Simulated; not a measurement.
# Cl2GeH4OSi: single point in a Gaussian basis, by script

Wanted for Cl2GeH4OSi: a single point in a Gaussian basis.

Computed with an electronic-structure code through its Python package. Level of theory: PBE0+D4/def2-SVP.

### Step 1. Starting point

Bond lengths: O1–Ge2 1.740 Å, Ge2–Si3 2.286 Å, Ge2–Cl4 2.134 Å, Ge2–Cl5 2.171 Å, O1–H6 1.058 Å, Si3–H7 1.508 Å, Si3–H8 1.423 Å, Si3–H9 1.534 Å. Angles: O1–Ge2–Si3 107.6°, O1–Ge2–Cl4 112.2°, O1–Ge2–Cl5 110.7°, Si3–Ge2–Cl4 108.5°, Si3–Ge2–Cl5 109.9°, Cl4–Ge2–Cl5 107.9°, Ge2–O1–H6 105.0°, Ge2–Si3–H7 110.4°, Ge2–Si3–H8 112.0°, Ge2–Si3–H9 110.1°, H7–Si3–H8 108.9°, H7–Si3–H9 107.1°, H8–Si3–H9 108.2°.

The script holds or builds the structure itself.

### Step 2. Script

Contents of cl2geh4osi_energy.py:

```python
"""Single point of Cl2GeH4OSi."""

import logging
import sys
import warnings

import dft as az
from ase import Atoms

logging.basicConfig(stream=sys.stdout, format="%(name)s: %(message)s")
log = logging.getLogger("run")
log.setLevel(logging.INFO)

warnings.simplefilter("ignore", az.DeckWarning)

atoms = Atoms(["O", "Ge", "Si", "Cl", "Cl", "H", "H", "H", "H"], positions=[
    (-1.6902, 1.043, 0.3538),
    (-0.3655, 0.4154, -0.5839),
    (0.8948, -0.9035, 0.7938),
    (-1.0322, -0.7682, -2.2301),
    (0.85, 2.0314, -1.3749),
    (-2.2369, 1.6519, -0.3166),
    (2.0855, -1.4524, 0.0496),
    (0.145, -1.9889, 1.326),
    (1.438, -0.0749, 1.9652),
])
molecule = az.Crystal.molecule_from_ase(atoms)

model = molecule.calculation()
model = model.basis(gaussian="def2-SVP")
model = model.functional("pbe0", dispersion="d4")
r = model.session().plan(threads=1).execute().report

for key in ("converged", "free_energy_ev", "reference_energy_ev", "n_frozen", "n_occupied", "n_virtual"):
    log.info(f"{key:22s} {r[key]}")

state = r["mean_field"]["state"]
log.info(f"mean field: {state['energy']['hartree']:.7f} Ha, <S^2> = {abs(state['spin_squared']):.4f}, stability: {state.get('stability', {}).get('kind')}")
```

### Step 3. Running it

Command:

```bash
python cl2geh4osi_energy.py
```

Standard output:

```text
run: converged              True
run: free_energy_ev         -91516.52548344029
run: reference_energy_ev    -91516.27741825623
run: n_frozen               0
run: n_occupied             [46, 46]
run: n_virtual              [74, 74]
run: mean field: -3363.1611632 Ha, <S^2> = 0.0000, stability: minimum
```

Run time: 8.1 s. Hardware: 1 thread of Intel Xeon Platinum 8259CL at 2.50GHz (Skylake/Cascade Lake), shared host; peak memory 0.38 GiB.

Lines on the test bed's own set-up are left out of the output.

A comment line of the script is reworded here; the code is as run.

### Step 4. Size and end state of the run

From the engine's report, whether the script printed it or not:

```
             item         value
SCF cycles in all            17
         orbitals           120
total energy (eV)  -91516.52548
```

### Step 5. Again, from the shell

Run from a file, the same calculation prints its log.

Contents of input.yaml:

```yaml
crystal:
  periodic: [false, false, false]
  atoms:
    - { symbol: O, position_ang: [-1.6902, 1.043, 0.3538] }
    - { symbol: Ge, position_ang: [-0.3655, 0.4154, -0.5839] }
    - { symbol: Si, position_ang: [0.8948, -0.9035, 0.7938] }
    - { symbol: Cl, position_ang: [-1.0322, -0.7682, -2.2301] }
    - { symbol: Cl, position_ang: [0.85, 2.0314, -1.3749] }
    - { symbol: H, position_ang: [-2.2369, 1.6519, -0.3166] }
    - { symbol: H, position_ang: [2.0855, -1.4524, 0.0496] }
    - { symbol: H, position_ang: [0.145, -1.9889, 1.326] }
    - { symbol: H, position_ang: [1.438, -0.0749, 1.9652] }
basis:
  gaussian: { orbitals: def2-SVP }
hamiltonian:
  xc: pbe0
  dispersion: d4
```

Command:

```bash
dft run input.yaml --threads 1 --pin off --max-ram 4096MiB --backend cpu --events-out ev --progress --plain --runs-dir out
```

Standard output:

```text
Warning: RAYON_NUM_THREADS=1 ignored (pool sized by the plan → 1); use --threads N
Engine: dft, x86_64-unknown-linux-gnu
Functional definition: PBE0
  parameter a = 0.25
  parameter kappa = 0.804
  parameter beta = 0.06672455060314922
  exchange = (1 - a)*pbe_x(kappa = kappa, mu = beta*pi^2/3) + a*exact_x
  correlation = pbe_c(beta = beta)
1133 factors; integrals over basis functions are off by at most 1.0e-3 eV
mean field evaluation 1: about -91512.0429 eV, gradient 4.8e1 eV
mean field evaluation 2: about -91499.9037 eV, gradient 9.3e1 eV
mean field evaluation 4: about -91516.1742 eV, gradient 4.2e0 eV
mean field evaluation 8: about -91516.2773 eV, gradient 2.3e-1 eV
mean field evaluation 16: about -91516.2774 eV, gradient 2.8e-5 eV
mean field -91516.27739216 eV, -3363.1611622011 hartree, gradient 2.7e-5 eV, S^2 0.000000; 0 other end points of the search recorded, 0 dependent functions left out
reference -91516.27741826 eV, -3363.1611631601 hartree; 46, 46 occupied and 74, 74 virtual orbitals, 1133 factors
Total energy: -91516.52548344 eV, -3363.1702793875 hartree
```

Wall time 8.6 s (1 thread of Intel Xeon Platinum 8259CL at 2.50GHz (Skylake/Cascade Lake), shared host); peak memory 0.32 GiB.

Script and command line differ by 0.000 meV in the energy.

### Step 6. What came out

```
    quantity           value
total energy  -91516.5255 eV
```

The run converged in 17 cycles with 120 orbitals. Caveats:
- The geometry is a force-field or estimated start, not a minimum of this method, and the basis set is short of its limit.
- Total less reference energy is the dispersion correction.
